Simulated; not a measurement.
# HgF2 (fluorite type): from bands to localised orbitals, part 2 of 2

Aim: build maximally localised Wannier functions for HgF2 (fluorite type) from several sets of trial orbitals, and check spreads and centres. Plan: PBE, anion s p, 6×6×6; PBE, anion s p, 4×4×4; PBE, anion s p, 8×8×8; PBE, anion p, 6×6×6; PBE, metal d and anion p, 6×6×6; PBE, metal d, 6×6×6; r2SCAN, anion s p, 6×6×6; r2SCAN, anion p, 6×6×6; HSE06, anion s p, 6×6×6; HSE06, metal d and anion p, 6×6×6 (level, trial orbitals, Wannier mesh).

Plane waves, PAW; no spin-orbit coupling unless a run is so named. The steps go on from the part before.

## (8) r2SCAN, anion s p, 6×6×6

File input.yaml:

```yaml
crystal:
  lattice:
    - [0.0, 2.7733446788, 2.7733446788]
    - [2.7733446788, 0.0, 2.7733446788]
    - [2.7733446788, 2.7733446788, 0.0]
  atoms:
    - { symbol: Hg, position: [0.0, 0.0, 0.0] }
    - { symbol: F, position: [0.25, 0.25, 0.25] }
    - { symbol: F, position: [0.75, 0.75, 0.75] }
kpoints:
  mp_grid: { grid: [6, 6, 6] }
  band_path:
    path:
      - [[0.0, 0.0, 0.0], [0.5, 8.267697240587e-35, 0.5], [0.625, 0.25, 0.625]]
      - [[0.375, 0.375, 0.75], [0.0, 0.0, 0.0], [0.5, 0.5, 0.5], [0.5, 0.25, 0.75], [0.5, 8.267697240587e-35, 0.5]]
    npoints: 10
hamiltonian:
  xc: r2scan
scf:
  occupations: { method: fixed }
  n_extra_bands: 6
output:
  forces: false
  stress: false
  eigenvalues: true
  wannier:
    kmesh: [6, 6, 6]
    projections: [{ species: F, l: s }, { species: F, l: p }]
    minimise: true
    write_hr: true
    conv_tol: 1.0e-08
    max_iter: 3000
```

On the command line:

```console
$ dft run input.yaml --threads 4 --pin off --max-ram 3686MiB --backend cpu --events-out ev --progress --plain --runs-dir out
```

The log of the run:

```text
Warning: RAYON_NUM_THREADS=4 ignored (pool sized by the plan → 4); use --threads N
scf.n_extra_bands = 6 over 17 filled bands (N_el = 34.0): the run solves 23 bands
Engine: dft, aarch64-unknown-linux-gnu
Pseudopotentials: kind: paw
Pseudopotential: Hg, paw, valence charge 20, recommended cutoff 500 eV (meta_gga), Hg.paw
Pseudopotential: F, paw, valence charge 7, recommended cutoff 500 eV (meta_gga), F.paw
Functional definition: r2SCAN
  parameter k0 = 0.174
  parameter k1 = 0.065
  parameter a1 = 4.9479
  exchange = r2scan_x(k0 = k0, k1 = k1, a1 = a1)
  correlation = r2scan_c
Crystal: 3 atoms, lattice volume = 42.662 Å³
Basis set: ecut = 500 eV, 1067 PW (Γ), exchange–correlation on 120×120×120 points (64 copies of the dense FFT grid, shifted against one another)
Bands: 23, of which v1, the nominal top of the filled ones, is band 17 counted from 1 (16 counted from 0)
Symmetry: 48 space group operations
Space group: Fm-3m (ITA 225), of the structure as read, at distance tolerance 3.5e-5 Å
k-points: 16 of 216
Non-local potential: Hg, projectors of the file, l = 0: 3, l = 1: 2, l = 2: 2, l = 3: 1
Non-local potential: F, projectors of the file, l = 0: 2, l = 1: 2, l = 2: 1
PAW form: soft (Blöchl's): semilocal exchange-correlation on the pseudo side does not see the compensation charge
PAW frozen core: Hg, regenerated for the run's functional (the file was generated under x = pbe(κ = 0.804, μ = 0.2195149727645171), c = pbe(β = 0.06672455060314922))
PAW frozen core: F, regenerated for the run's functional (the file was generated under x = pbe(κ = 0.804, μ = 0.2195149727645171), c = pbe(β = 0.06672455060314922))
PAW one-centre angular grid: Hg, 590 points (default); XC on 160 Gauss nodes
PAW one-centre angular grid: F, 302 points (default); XC on 160 Gauss nodes
Initial density: superposition of atomic densities (neutral atoms: chi_scale 0, normalization atom), corrected by the library's trained network
Initial wavefunctions: pseudopotential atomic-orbital guess
Functional: x = r2scan, c = r2scan; τ floored in thin density (d = 2e-4 eV/Å³)
SCF iter   1: F=—  HF=-15446.353141 eV  |F-HF|=—  |Δ(HF+E_count)|=         —  Δρ=1.31e-2  dr2=5.36e-2  dr2_τ=1.17e-1  ethr=1.77e-3  ⟨swp⟩=4.9  Hψ=1335  notcnv=0  defer=60
preconditioner: auto → none  [insulator: Δε(μ)=1.605 eV  Ē_g=18.543 eV  n_scr=14 (ndim 8)  ℏωp=29.0 eV  f_vac=0.138  ε∞_Penn≈3.4]
SCF iter   2: F=—  HF=-15446.375479 eV  |F-HF|=—  |Δ(HF+E_count)|=   2.23e-2  Δρ=7.73e-3  dr2=8.81e-3  dr2_τ=2.67e-3  ethr=1.58e-4  ⟨swp⟩=2.0  Hψ=738  notcnv=0  defer=62
SCF iter   3: F=—  HF=-15446.374204 eV  |F-HF|=—  |Δ(HF+E_count)|=   1.27e-3  Δρ=2.91e-3  dr2=1.65e-3  dr2_τ=4.03e-4  ethr=2.59e-5  ⟨swp⟩=2.2  Hψ=583  notcnv=0  defer=62
SCF iter   4: F=—  HF=-15446.374129 eV  |F-HF|=—  |Δ(HF+E_count)|=   7.50e-5  Δρ=1.09e-3  dr2=2.20e-4  dr2_τ=4.25e-5  ethr=4.86e-6  ⟨swp⟩=2.2  Hψ=424  notcnv=0  defer=62
SCF iter   5: F=—  HF=-15446.374107 eV  |F-HF|=—  |Δ(HF+E_count)|=   2.23e-5  Δρ=1.70e-4  dr2=5.10e-6  dr2_τ=1.23e-6  ethr=6.48e-7  ⟨swp⟩=3.0  Hψ=646  notcnv=0  defer=28
SCF iter   6: F=—  HF=-15446.374109 eV  |F-HF|=—  |Δ(HF+E_count)|=   2.04e-6  Δρ=3.24e-5  dr2=3.44e-7  dr2_τ=3.39e-8  ethr=1.50e-8  ⟨swp⟩=2.7  Hψ=594  notcnv=0  defer=22
SCF iter   7: F=-15446.374109 eV  HF=-15446.374109 eV  |F-HF|=1.13e-9  |Δ(HF+E_count)|=   3.97e-8  Δρ=3.10e-6  dr2=2.85e-9  dr2_τ=2.22e-10  ethr=2.94e-10  ⟨swp⟩=7.8  Hψ=1261  notcnv=0
SCF 1 converged in 7 iterations: F = -15446.374109 eV  dr2 = 2.85e-9
NSCF: frozen V_eff on 62 k-points
NSCF: frozen V_eff on 19 k-points
the Wannier pass solved 19 of the 216 points of its mesh, and has the states at the others by symmetry: states obtained by the crystal's operations at points that were solved too leave a residual of 5.19e-13 eV (read by the count's bands and the next), within 4.17e-6 eV
SCF converged after 7 iterations
Free energy (F): -15446.374109 eV
Harris-Foulkes:  -15446.374109 eV  (|F-HF|=1.13e-9)
Internal energy: -15446.374109 eV  (E = F + TS)
E sigma→0 (E₀):  -15446.374109 eV
Fermi energy:    6.368777 eV
--- Per-component energies (eV) ---
  E_band       = -522.820432
  E_kinetic    = 1015.893220
  E_local      = -3835.879356  (includes V_loc(G=0)·N_el)
  E_nonlocal   = 225.676155
  E_hartree    = 1574.798702
  E_xc         = -363.361807
  E_vxc        = -515.985282  (∫ρ·V_xc dr)
  E_paw        = -10377.976219  (= ΣΔE_a)
  E_vpaw       = -597.902998  (= ΣTr[D̂ρ^β])
  E_aug_tail   = 0.002276  (compensation charges beyond the density's cutoff)
  E_vtau       = 35.779711  (kinetic-family band-sum trace: ∫τ·v_τ [+ j·A + Jᵃ·Aᵃ] dr)
  E_ewald      = -3685.315370
  E_core_change = -0.211711  (= ΣΔE_core)
  E_smearing   = -0.000000  (= −TS)
  E_closure    = -0.000000  (closes the sum)
  Σ components = -15446.374109   (vs F -15446.374109, Δ=0.00e0)
--- Band table (eV; the first three rows and the last of 16) ---
  k-point 0: bands = ["-106.9375", "-54.8819", "-54.8819", "-54.8819", "-15.8345", "-14.9674", "1.2052", "1.2052", "1.2052", "3.0722", "3.0722", "4.8966", "4.8966", "4.8966", "6.3688", "6.3688", "6.3688", "7.8651", "19.0578", "19.0578", "19.0578", "22.0659", "27.1943"]
  k-point 1: bands = ["-106.9375", "-54.8825", "-54.8820", "-54.8820", "-15.7630", "-15.0264", "1.3270", "1.3270", "1.5317", "3.0012", "3.0012", "4.1567", "4.8354", "4.8354", "5.9871", "6.3028", "6.3028", "8.9001", "17.4650", "19.4388", "19.4388", "24.1871", "26.2121"]
  k-point 2: bands = ["-106.9375", "-54.8836", "-54.8822", "-54.8822", "-15.5862", "-15.1751", "1.5589", "1.5589", "2.4009", "3.0049", "3.0049", "3.2548", "4.4937", "4.4937", "4.9305", "6.2587", "6.2587", "10.6451", "15.8511", "20.2837", "20.2837", "25.0183", "25.2313"]
  k-point 15: bands = ["-106.9375", "-54.8838", "-54.8831", "-54.8828", "-15.4032", "-15.3060", "1.4541", "2.2971", "2.5440", "2.5824", "2.7778", "3.4093", "4.1287", "4.2546", "5.2353", "5.4982", "6.2253", "12.2653", "16.8800", "17.7284", "18.9900", "21.8958", "26.5181"]
Wannier search: line search 1 of at most 3000: gauge-dependent spread (as the search counts it) 1.6870070 Å², largest recent change 1.1e-1 Å² and fall left 1.1e-4 Å² against conv_tol 1.0e-8 Å², 0 stops escaped
```

It took 4.2 s on 4 threads of Arm Neoverse N1, shared host; peak memory 0.42 GiB.

wannier.win names the bands that the functions span: 5-6, combinations of 7-17 (counted from 1; 17 are filled). Combinations are drawn from entangled bands, so such a model needn't follow any one band.

The head of wannier.spreads.toml:

```toml
omega_i_ang2 = 12.737313545618434
omega_d_ang2 = 0.01901163101838416
omega_od_ang2 = 0.6525098049851383
omega_total_ang2 = 13.408834981621958
least_projectability = 0.7760316878055418
b_vectors_match_mmn = true
n_iter = 20
converged = true
rejected_fitted_steps = 0
```

The functions (centres in Å, on-site energies from the top of the filled bands):

```csv
n,x,y,z,spread (Å²),on-site (eV),nearest atoms,distance (Å)
1,1.605,1.605,1.169,1.676,-6.750,F2,0.38
2,3.942,4.378,3.942,1.676,-6.750,F3,0.38
3,1.169,1.605,1.605,1.676,-6.750,F2,0.38
4,1.169,1.169,1.169,1.676,-6.750,F2,0.38
5,1.605,1.169,1.605,1.676,-6.750,F2,0.38
6,4.378,4.378,4.378,1.676,-6.750,F3,0.38
7,4.378,3.942,3.942,1.676,-6.750,F3,0.38
8,3.942,3.942,4.378,1.676,-6.750,F3,0.38
```

## (9) r2SCAN, anion p, 6×6×6

input.yaml, as its differences from that of step 8:

```diff
@@ -27,3 +27,3 @@
     kmesh: [6, 6, 6]
-    projections: [{ species: F, l: s }, { species: F, l: p }]
+    projections: [{ species: F, l: p }]
     minimise: true
```

On the command line:

```console
$ dft run input.yaml --threads 4 --pin off --max-ram 3686MiB --backend cpu --events-out ev --progress --plain --runs-dir out
```

The log of the run:

```text
Warning: RAYON_NUM_THREADS=4 ignored (pool sized by the plan → 4); use --threads N
scf.n_extra_bands = 6 over 17 filled bands (N_el = 34.0): the run solves 23 bands
[... 10 set-up lines as earlier in the session ...]
Crystal: 3 atoms, lattice volume = 42.662 Å³
Basis set: ecut = 500 eV, 1067 PW (Γ), exchange–correlation on 120×120×120 points (64 copies of the dense FFT grid, shifted against one another)
Bands: 23, of which v1, the nominal top of the filled ones, is band 17 counted from 1 (16 counted from 0)
[... 2 set-up lines as earlier in the session ...]
k-points: 16 of 216
[... 10 set-up lines as earlier in the session ...]
SCF iter   1: F=—  HF=-15446.353141 eV  |F-HF|=—  |Δ(HF+E_count)|=         —  Δρ=1.31e-2  dr2=5.36e-2  dr2_τ=1.17e-1  ethr=1.77e-3  ⟨swp⟩=4.9  Hψ=1335  notcnv=0  defer=60
preconditioner: auto → none  [insulator: Δε(μ)=1.605 eV  Ē_g=18.543 eV  n_scr=14 (ndim 8)  ℏωp=29.0 eV  f_vac=0.138  ε∞_Penn≈3.4]
SCF iter   2: F=—  HF=-15446.375479 eV  |F-HF|=—  |Δ(HF+E_count)|=   2.23e-2  Δρ=7.73e-3  dr2=8.81e-3  dr2_τ=2.67e-3  ethr=1.58e-4  ⟨swp⟩=2.0  Hψ=738  notcnv=0  defer=62
SCF iter   3: F=—  HF=-15446.374204 eV  |F-HF|=—  |Δ(HF+E_count)|=   1.27e-3  Δρ=2.91e-3  dr2=1.65e-3  dr2_τ=4.03e-4  ethr=2.59e-5  ⟨swp⟩=2.2  Hψ=583  notcnv=0  defer=62
SCF iter   4: F=—  HF=-15446.374129 eV  |F-HF|=—  |Δ(HF+E_count)|=   7.50e-5  Δρ=1.09e-3  dr2=2.20e-4  dr2_τ=4.25e-5  ethr=4.86e-6  ⟨swp⟩=2.2  Hψ=424  notcnv=0  defer=62
SCF iter   5: F=—  HF=-15446.374107 eV  |F-HF|=—  |Δ(HF+E_count)|=   2.23e-5  Δρ=1.70e-4  dr2=5.10e-6  dr2_τ=1.23e-6  ethr=6.48e-7  ⟨swp⟩=3.0  Hψ=646  notcnv=0  defer=28
SCF iter   6: F=—  HF=-15446.374109 eV  |F-HF|=—  |Δ(HF+E_count)|=   2.04e-6  Δρ=3.24e-5  dr2=3.44e-7  dr2_τ=3.39e-8  ethr=1.50e-8  ⟨swp⟩=2.7  Hψ=594  notcnv=0  defer=22
SCF iter   7: F=-15446.374109 eV  HF=-15446.374109 eV  |F-HF|=1.13e-9  |Δ(HF+E_count)|=   3.97e-8  Δρ=3.10e-6  dr2=2.85e-9  dr2_τ=2.22e-10  ethr=2.94e-10  ⟨swp⟩=7.8  Hψ=1261  notcnv=0
SCF 1 converged in 7 iterations: F = -15446.374109 eV  dr2 = 2.85e-9
NSCF: frozen V_eff on 62 k-points
NSCF: frozen V_eff on 19 k-points
the Wannier pass solved 19 of the 216 points of its mesh, and has the states at the others by symmetry: states obtained by the crystal's operations at points that were solved too leave a residual of 5.19e-13 eV (read by the count's bands and the next), within 4.17e-6 eV
SCF converged after 7 iterations
Free energy (F): -15446.374109 eV
Harris-Foulkes:  -15446.374109 eV  (|F-HF|=1.13e-9)
Internal energy: -15446.374109 eV  (E = F + TS)
E sigma→0 (E₀):  -15446.374109 eV
Fermi energy:    6.368777 eV
--- Per-component energies (eV) ---
  E_band       = -522.820432
  E_kinetic    = 1015.893220
  E_local      = -3835.879356  (includes V_loc(G=0)·N_el)
  E_nonlocal   = 225.676155
  E_hartree    = 1574.798702
  E_xc         = -363.361807
  E_vxc        = -515.985282  (∫ρ·V_xc dr)
  E_paw        = -10377.976219  (= ΣΔE_a)
  E_vpaw       = -597.902998  (= ΣTr[D̂ρ^β])
  E_aug_tail   = 0.002276  (compensation charges beyond the density's cutoff)
  E_vtau       = 35.779711  (kinetic-family band-sum trace: ∫τ·v_τ [+ j·A + Jᵃ·Aᵃ] dr)
  E_ewald      = -3685.315370
  E_core_change = -0.211711  (= ΣΔE_core)
  E_smearing   = -0.000000  (= −TS)
  E_closure    = -0.000000  (closes the sum)
  Σ components = -15446.374109   (vs F -15446.374109, Δ=0.00e0)
--- Band table (eV; the first three rows and the last of 16) ---
  k-point 0: bands = ["-106.9375", "-54.8819", "-54.8819", "-54.8819", "-15.8345", "-14.9674", "1.2052", "1.2052", "1.2052", "3.0722", "3.0722", "4.8966", "4.8966", "4.8966", "6.3688", "6.3688", "6.3688", "7.8651", "19.0578", "19.0578", "19.0578", "22.0659", "27.1943"]
  k-point 1: bands = ["-106.9375", "-54.8825", "-54.8820", "-54.8820", "-15.7630", "-15.0264", "1.3270", "1.3270", "1.5317", "3.0012", "3.0012", "4.1567", "4.8354", "4.8354", "5.9871", "6.3028", "6.3028", "8.9001", "17.4650", "19.4388", "19.4388", "24.1871", "26.2121"]
  k-point 2: bands = ["-106.9375", "-54.8836", "-54.8822", "-54.8822", "-15.5862", "-15.1751", "1.5589", "1.5589", "2.4009", "3.0049", "3.0049", "3.2548", "4.4937", "4.4937", "4.9305", "6.2587", "6.2587", "10.6451", "15.8511", "20.2837", "20.2837", "25.0183", "25.2313"]
  k-point 15: bands = ["-106.9375", "-54.8838", "-54.8831", "-54.8828", "-15.4032", "-15.3060", "1.4541", "2.2971", "2.5440", "2.5824", "2.7778", "3.4093", "4.1287", "4.2546", "5.2353", "5.4982", "6.2253", "12.2653", "16.8800", "17.7284", "18.9900", "21.8958", "26.5181"]
Wannier search: line search 1 of at most 3000: gauge-dependent spread (as the search counts it) 0.6450710 Å², largest recent change 8.7e-2 Å² and fall left 4.4e-5 Å² against conv_tol 1.0e-8 Å², 0 stops escaped
WARN: <dir> 80 periodic images of 80 elements of H(R) lie 4.88e-4 to 1.95e-3 Å beyond their element's nearest image, near the 9.77e-4 Å window within which an element is shared among its images; whether they share it moves the interpolated H(k) by 3.0e-2 eV (Frobenius norm, root mean square over the Brillouin zone); at the model's own mesh points H(k) does not change
```

Run time: 4 s. Hardware: 4 threads of Arm Neoverse N1, shared host; peak memory 0.42 GiB.

wannier.win names the bands that the functions span: combinations of 7-17 (counted from 1; 17 are filled). Combinations are drawn from entangled bands, so such a model needn't follow any one band.

The head of wannier.spreads.toml:

```toml
omega_i_ang2 = 12.980768670280291
omega_d_ang2 = 0.02852282580570552
omega_od_ang2 = 0.4749645659430834
omega_total_ang2 = 13.48425606202908
least_projectability = 0.7756357729279992
b_vectors_match_mmn = true
n_iter = 24
converged = true
rejected_fitted_steps = 0
```

The functions (centres in Å, on-site energies from the top of the filled bands):

```csv
n,x,y,z,spread (Å²),on-site (eV),nearest atoms,distance (Å)
1,1.503,1.446,1.327,2.247,-1.757,F2,0.14
2,1.328,1.270,1.328,2.248,-1.757,F2,0.14
3,1.328,1.445,1.503,2.248,-1.757,F2,0.14
4,4.219,4.044,4.101,2.248,-1.757,F3,0.14
5,4.044,4.219,4.101,2.247,-1.757,F3,0.14
6,4.219,4.219,4.276,2.248,-1.757,F3,0.14
```

## (10) HSE06, anion s p, 6×6×6

File input.yaml:

```yaml
crystal:
  lattice:
    - [0.0, 2.7733446788, 2.7733446788]
    - [2.7733446788, 0.0, 2.7733446788]
    - [2.7733446788, 2.7733446788, 0.0]
  atoms:
    - { symbol: Hg, position: [0.0, 0.0, 0.0] }
    - { symbol: F, position: [0.25, 0.25, 0.25] }
    - { symbol: F, position: [0.75, 0.75, 0.75] }
kpoints:
  mp_grid: { grid: [6, 6, 6] }
  band_path:
    path:
      - [0.0, 0.0, 0.0]
      - [0.5, 0.0, 0.5]
      - [0.625, 0.25, 0.625]
      - [0.375, 0.375, 0.75]
      - [0.5, 0.5, 0.5]
      - [0.5, 0.25, 0.75]
    npoints: 1
hamiltonian:
  xc: hse06
scf:
  occupations: { method: fixed }
  n_extra_bands: 6
output:
  forces: false
  stress: false
  eigenvalues: true
  wannier:
    kmesh: [6, 6, 6]
    projections: [{ species: F, l: s }, { species: F, l: p }]
    minimise: true
    write_hr: true
    conv_tol: 1.0e-08
    max_iter: 3000
  write_density: true
  write_potential: true
  elf: true
  volumetric_format: npy
```

On the command line:

```console
$ dft run input.yaml --threads 4 --pin off --max-ram 3686MiB --backend cpu --events-out ev --progress --plain --runs-dir out
```

The log of the run (excerpt; [...] marks lines left out):

```text
Warning: RAYON_NUM_THREADS=4 ignored (pool sized by the plan → 4); use --threads N
scf.n_extra_bands = 6 over 17 filled bands (N_el = 34.0): the run solves 23 bands
[...]
[... 3 set-up lines as earlier in the session ...]
Functional definition: HSE06
[...]
Free energy (F): -15431.654005 eV
Frozen-core exchange: fock
[...]
E sigma→0 (E₀):  -15431.654005 eV
Fermi energy:    5.434277 eV
[...]
--- Band table (eV; the first three rows and the last of 16) ---
[... band rows left out ...]
[...]
Wannier search: line search 1 of at most 3000: gauge-dependent spread (as the search counts it) 1.6144350 Å², largest recent change 9.7e-2 Å² and fall left 8.8e-5 Å² against conv_tol 1.0e-8 Å², 0 stops escaped
```

Run time: 2.7 min. Hardware: 4 threads of Arm Neoverse N1, shared host; peak memory 1.4 GiB.

wannier.win names the bands that the functions span: 5-6, combinations of 7-17 (counted from 1; 17 are filled). Combinations are drawn from entangled bands, so such a model needn't follow any one band.

The head of wannier.spreads.toml:

```toml
omega_i_ang2 = 12.172407006601503
omega_d_ang2 = 0.01847342080409693
omega_od_ang2 = 0.5703654490918085
omega_total_ang2 = 12.761245876497409
least_projectability = 0.7879439844088124
b_vectors_match_mmn = true
n_iter = 20
converged = true
rejected_fitted_steps = 0
```

The functions (centres in Å, on-site energies from the top of the filled bands):

```csv
n,x,y,z,spread (Å²),on-site (eV),nearest atoms,distance (Å)
1,1.605,1.605,1.168,1.595,-6.879,F2,0.38
2,3.941,4.379,3.941,1.595,-6.879,F3,0.38
3,1.168,1.605,1.605,1.595,-6.879,F2,0.38
4,1.168,1.168,1.168,1.595,-6.879,F2,0.38
5,1.605,1.168,1.605,1.595,-6.879,F2,0.38
6,4.379,4.379,4.379,1.595,-6.879,F3,0.38
7,4.379,3.941,3.941,1.595,-6.879,F3,0.38
8,3.941,3.941,4.379,1.595,-6.879,F3,0.38
```

## (11) HSE06, metal d and anion p, 6×6×6

input.yaml, as its differences from that of step 10:

```diff
@@ -31,3 +31,3 @@
     kmesh: [6, 6, 6]
-    projections: [{ species: F, l: s }, { species: F, l: p }]
+    projections: [{ species: Hg, l: d }, { species: F, l: p }]
     minimise: true
@@ -36,5 +36 @@
     max_iter: 3000
-  write_density: true
-  write_potential: true
-  elf: true
-  volumetric_format: npy
```

On the command line:

```console
$ dft run input.yaml --threads 4 --pin off --max-ram 3686MiB --backend cpu --events-out ev --progress --plain --runs-dir out
```

The log of the run (excerpt; [...] marks lines left out):

```text
Warning: RAYON_NUM_THREADS=4 ignored (pool sized by the plan → 4); use --threads N
scf.n_extra_bands = 6 over 17 filled bands (N_el = 34.0): the run solves 23 bands
[...]
[... 4 set-up lines as earlier in the session ...]
[...]
Free energy (F): -15431.654005 eV
Frozen-core exchange: fock
[...]
E sigma→0 (E₀):  -15431.654005 eV
Fermi energy:    5.434277 eV
[...]
--- Band table (eV; the first three rows and the last of 16) ---
[... band rows left out ...]
[...]
Wannier search: line search 1 of at most 3000: gauge-dependent spread (as the search counts it) 0.1391735 Å², largest recent change 5.8e-2 Å² and fall left 2.3e-6 Å² against conv_tol 1.0e-8 Å², 0 stops escaped
```

Wall time 2.7 min (4 threads of Arm Neoverse N1, shared host); peak memory 1.4 GiB.

wannier.win names the bands that the functions span: 7-17 (counted from 1; 17 are filled).

The head of wannier.spreads.toml:

```toml
omega_i_ang2 = 7.453585513079258
omega_d_ang2 = 0.001286265264936038
omega_od_ang2 = 0.12290193067186839
omega_total_ang2 = 7.577773709016062
least_projectability = 0.8916538315609267
b_vectors_match_mmn = true
n_iter = 29
converged = true
rejected_fitted_steps = 1
```

The functions (centres in Å, on-site energies from the top of the filled bands):

```csv
n,x,y,z,spread (Å²),on-site (eV),nearest atoms,distance (Å)
1,0.000,0.000,0.000,0.697,-3.202,Hg1,0.00
2,0.000,0.000,0.000,0.702,-3.284,Hg1,0.00
3,0.000,0.000,0.000,0.700,-3.254,Hg1,0.00
4,0.000,0.000,0.000,0.702,-3.273,Hg1,0.00
5,0.000,0.000,0.000,0.703,-3.298,Hg1,0.00
6,1.401,1.401,1.358,0.679,-2.380,F2,0.04
7,1.358,1.401,1.401,0.679,-2.380,F2,0.04
8,1.401,1.358,1.401,0.679,-2.380,F2,0.04
9,4.145,4.145,4.189,0.679,-2.380,F3,0.04
10,4.189,4.145,4.145,0.679,-2.380,F3,0.04
11,4.145,4.189,4.145,0.679,-2.380,F3,0.04
```

## (12) All runs side by side

```csv
run,functions,total spread (Å²),invariant part (Å²),mean spread (Å²),time
"PBE, anion s p, 6×6×6",8,13.614,12.937,1.702,2.6 s
"PBE, anion s p, 4×4×4",8,9.984,9.374,1.248,1.9 s
"PBE, anion s p, 8×8×8",8,15.170,14.506,1.896,4.2 s
"PBE, anion p, 6×6×6",6,13.702,13.174,2.284,2.5 s
"PBE, metal d and anion p, 6×6×6",11,8.073,7.879,0.734,3.3 s
"PBE, metal d, 6×6×6",5,12.544,12.154,2.509,2.3 s
"r2SCAN, anion s p, 6×6×6",8,13.409,12.737,1.676,4.2 s
"r2SCAN, anion p, 6×6×6",6,13.484,12.981,2.247,4 s
"HSE06, anion s p, 6×6×6",8,12.761,12.172,1.595,2.7 min
"HSE06, metal d and anion p, 6×6×6",11,7.578,7.454,0.689,2.7 min
```

## (13) Results

The summary covers parts 1 to 2.

| quantity | value |
| --- | --- |
| total spread, PBE, anion s p, 6×6×6 | 13.61 Å² over 8 functions |
| total spread, PBE, anion s p, 4×4×4 | 9.98 Å² over 8 functions |
| total spread, PBE, anion s p, 8×8×8 | 15.17 Å² over 8 functions |
| total spread, PBE, anion p, 6×6×6 | 13.70 Å² over 6 functions |
| total spread, PBE, metal d and anion p, 6×6×6 | 8.07 Å² over 11 functions |
| total spread, PBE, metal d, 6×6×6 | 12.54 Å² over 5 functions |
| total spread, r2SCAN, anion s p, 6×6×6 | 13.41 Å² over 8 functions |
| total spread, r2SCAN, anion p, 6×6×6 | 13.48 Å² over 6 functions |
| total spread, HSE06, anion s p, 6×6×6 | 12.76 Å² over 8 functions |
| total spread, HSE06, metal d and anion p, 6×6×6 | 7.58 Å² over 11 functions |
| centres of the first set | 0.38 Å from the nearest atom |

What this shows: With PBE, anion s p, 6×6×6 the 8 functions move off the atoms, with a mean spread of 1.70 Å²; 95 % of the total is gauge invariant. The total spread goes from 9.98 Å² on 4×4×4 to 15.17 Å² on 8×8×8: finite differences in k understate it on coarse meshes. On one set and mesh the functional gives 13.61 (PBE), 13.41 (r2SCAN), 12.76 (HSE06) Å².
